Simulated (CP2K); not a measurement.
# GeSiH3ClO (SMILES [SiH3][O][Ge][Cl]): GFN2-xTB

What is the energy change on altering one bond length of GeSiH3ClO at GFN2-xTB? 

The results are computed with CP2K 2026.2.

5 further runs of the same task are left out: 3 that didn't finish, 2 set aside as unsound or not needed.

### 1 The system as given

GeSiH3ClO: 7 atoms, total charge 0, spin state singlet. As SMILES, `[SiH3][O][Ge][Cl]`. The shape is that of a PBE0-D4/def2-TZVP optimisation. This is one conformer, not always the lowest.

Bond lengths: Si1–O2 1.655 Å, O2–Ge3 1.768 Å, Ge3–Cl4 2.210 Å, Si1–H5 1.484 Å, Si1–H6 1.484 Å, Si1–H7 1.484 Å. Angles: Si1–O2–Ge3 138.4°, O2–Ge3–Cl4 99.4°, O2–Si1–H5 107.2°, O2–Si1–H6 110.4°, O2–Si1–H7 110.5°, H5–Si1–H6 109.5°, H5–Si1–H7 109.5°, H6–Si1–H7 109.7°.

### 2 The energy at GFN2-xTB

The input, run.inp:

```
&GLOBAL
    PROJECT run
    RUN_TYPE ENERGY
    PRINT_LEVEL MEDIUM
&END GLOBAL

&FORCE_EVAL
    METHOD QS
    &DFT
        CHARGE 0
        MULTIPLICITY 1
        &QS
            METHOD XTB
            EPS_DEFAULT 1.0E-10
            &XTB
                GFN_TYPE TBLITE
                &TBLITE
                    METHOD GFN2
                &END TBLITE
                CHECK_ATOMIC_CHARGES F
            &END XTB
        &END QS
        &POISSON
            PERIODIC NONE
            POISSON_SOLVER ANALYTIC
        &END POISSON
        &SCF
            SCF_GUESS ATOMIC
            EPS_SCF 1.0E-06
            MAX_SCF 150
            ADDED_MOS 2
            &DIAGONALIZATION
                ALGORITHM STANDARD
            &END DIAGONALIZATION
            &MIXING
                METHOD DIRECT_P_MIXING
                ALPHA 0.4
            &END MIXING
        &END SCF
        &PRINT
            &MOMENTS
                PERIODIC F
                REFERENCE COM
                MAX_MOMENT 1
            &END MOMENTS
            &MO ON
                ENERGIES T
                OCCUPATION_NUMBERS T
                NDIGITS 6
                &EACH
                    QS_SCF 0
                &END EACH
                ADD_LAST NUMERIC
            &END MO
            &HIRSHFELD OFF
            &END HIRSHFELD
        &END PRINT
    &END DFT
    &SUBSYS
        &CELL
            ABC [angstrom] 14.1 15.6 16.2
            PERIODIC NONE
        &END CELL
        &COORD
            Si     0.184400     0.664200    -0.614200
            O      0.434500    -0.959500    -0.413800
            Ge     0.076600    -2.215900     0.776900
            Cl    -0.991800    -0.995100     2.277600
            H      0.795900     1.045400    -1.911300
            H     -1.268900     0.965100    -0.643300
            H      0.830700     1.427800     0.482400
        &END COORD
        &TOPOLOGY
            &CENTER_COORDINATES
            &END CENTER_COORDINATES
        &END TOPOLOGY
    &END SUBSYS
&END FORCE_EVAL
```

Launch:

```console
$ OMP_NUM_THREADS=1 cp2k.psmp -i run.inp > run.out 2>&1
```

The program printed:

```text
CP2K| version string:                                       CP2K version 2026.2
[...]
 GLOBAL| Method name                                                        CP2K
[...]
 GLOBAL| Run type                                                         ENERGY
[...]
                             - Atoms:                                          7
[...]
                             - Spherical basis functions:                     34
[...]
 Number of electrons:                                                         24
[...]
  *** SCF run converged in    19 steps ***
[...]
  Fermi energy:                                                -0.29789328834035
[...]
 TB_DIPOLE| Moment [Debye]          0.62185996      -1.01039082      -0.74872733
 TB_DIPOLE| Derivative [a.u.]       0.00000000       0.00000000       0.00000000
[...]
 ENERGY| Total FORCE_EVAL ( QS ) energy [hartree]            -13.979743742886258
[...]
```

It took 0.28 s on 1 thread of Arm Neoverse V1, shared host.

### 3 The distorted shape

The input, mol.inp:

```
&GLOBAL
    PROJECT mol
    RUN_TYPE ENERGY
    PRINT_LEVEL MEDIUM
&END GLOBAL
&FORCE_EVAL
    METHOD QUICKSTEP
    &DFT
        CHARGE 0
        MULTIPLICITY 1
        &QS
            METHOD XTB
            EPS_DEFAULT 1.0E-10
            &XTB
                GFN_TYPE TBLITE
                &TBLITE
                    METHOD GFN2
                &END TBLITE
                CHECK_ATOMIC_CHARGES F
            &END XTB
        &END QS
        &POISSON
            PERIODIC NONE
            POISSON_SOLVER ANALYTIC
        &END POISSON
        &SCF
            SCF_GUESS ATOMIC
            EPS_SCF 1.0E-06
            MAX_SCF 150
            ADDED_MOS 2
            &DIAGONALIZATION
                ALGORITHM STANDARD
            &END DIAGONALIZATION
            &MIXING
                METHOD DIRECT_P_MIXING
                ALPHA 0.4
            &END MIXING
        &END SCF
        &PRINT
            &MOMENTS
                PERIODIC F
                REFERENCE COM
                MAX_MOMENT 1
            &END MOMENTS
            &MO ON
                ENERGIES T
                OCCUPATION_NUMBERS T
                NDIGITS 6
                &EACH
                    QS_SCF 0
                &END EACH
                ADD_LAST NUMERIC
            &END MO
            &HIRSHFELD OFF
            &END HIRSHFELD
        &END PRINT
    &END DFT
    &SUBSYS
        # vacuum box
        &CELL
            ABC [angstrom] 14.8 15.7 17.7
            PERIODIC NONE
        &END CELL
        &COORD
            Si    -0.549401     0.206760     0.942321
            O     -0.299301    -1.416940     1.142721
            Ge    -0.657201    -2.673340     2.333421
            Cl    -1.725601    -1.452540     3.834121
            H      0.795900     1.045400    -1.911300
            H     -2.002701     0.507660     0.913221
            H      0.096899     0.970360     2.038921
        &END COORD
        &TOPOLOGY
            &CENTER_COORDINATES
            &END CENTER_COORDINATES
        &END TOPOLOGY
    &END SUBSYS
&END FORCE_EVAL
```

Launch:

```console
$ OMP_NUM_THREADS=1 cp2k.psmp -i mol.inp -o mol.out
```

The program printed:

```text
CP2K| version string:                                       CP2K version 2026.2
[...]
 GLOBAL| Method name                                                        CP2K
[...]
 GLOBAL| Run type                                                         ENERGY
[...]
 GENERATE| WARNING:: No connections detected for Hydrogen - Atom Nr:         5 !
 GENERATE|  Preliminary Number of Bonds generated:                             0
 GENERATE|  Achieved consistency in connectivity generation.
[...]
                             - Atoms:                                          7
[...]
                             - Spherical basis functions:                     34
[...]
 Number of electrons:                                                         24
[...]
  *** SCF run converged in    61 steps ***
[...]
  Fermi energy:                                                -0.32180942741383
[...]
 TB_DIPOLE| Moment [Debye]         -1.11174806      -2.06880268       2.92085708
 TB_DIPOLE| Derivative [a.u.]       0.00000000       0.00000000       0.00000000
[...]
 ENERGY| Total FORCE_EVAL ( QS ) energy [hartree]            -13.841913133270618
[...]
```

Run time: 0.36 s. Hardware: 1 thread of Arm Neoverse V1, shared host.

### 4 Results

Level: GFN2-xTB.

| quantity | value |
| --- | --- |
| first shape: total energy | -13.97974 Eh |
| first shape: dipole moment (from atomic charges alone) | 1.40 D |
| first shape: HOMO energy | -11.35 eV |
| first shape: LUMO energy | -7.21 eV |
| first shape: HOMO–LUMO gap | 4.14 eV |
| first shape: dispersion energy | -14.77 kJ/mol |
| distorted shape: total energy | -13.84191 Eh |
| distorted shape: dipole moment (from atomic charges alone) | 3.75 D |
| distorted shape: HOMO energy | -9.13 eV |
| distorted shape: LUMO energy | -8.39 eV |
| distorted shape: HOMO–LUMO gap | 0.74 eV |
| distorted shape: dispersion energy | -16.50 kJ/mol |
| energy change with the Si1–H5 bond stretched from 1.484 to 3.264 Å | 3.751 eV |

**Reading.** One bond (distorted shape) is far stretched, which a spin-restricted single reference describes badly. With the Si1–H5 bond stretched from 1.484 to 3.264 Å the energy rises by 3.75 eV (362 kJ/mol). The first shape isn't relaxed at this level, so the change isn't measured from a minimum. A restricted reference can't describe the breaking bond well at this length. The dipole (first shape) comes from point charges on the atoms alone, without atomic dipoles, so it is partial. The dipole (distorted shape) comes from point charges on the atoms alone, without atomic dipoles, so it is partial.
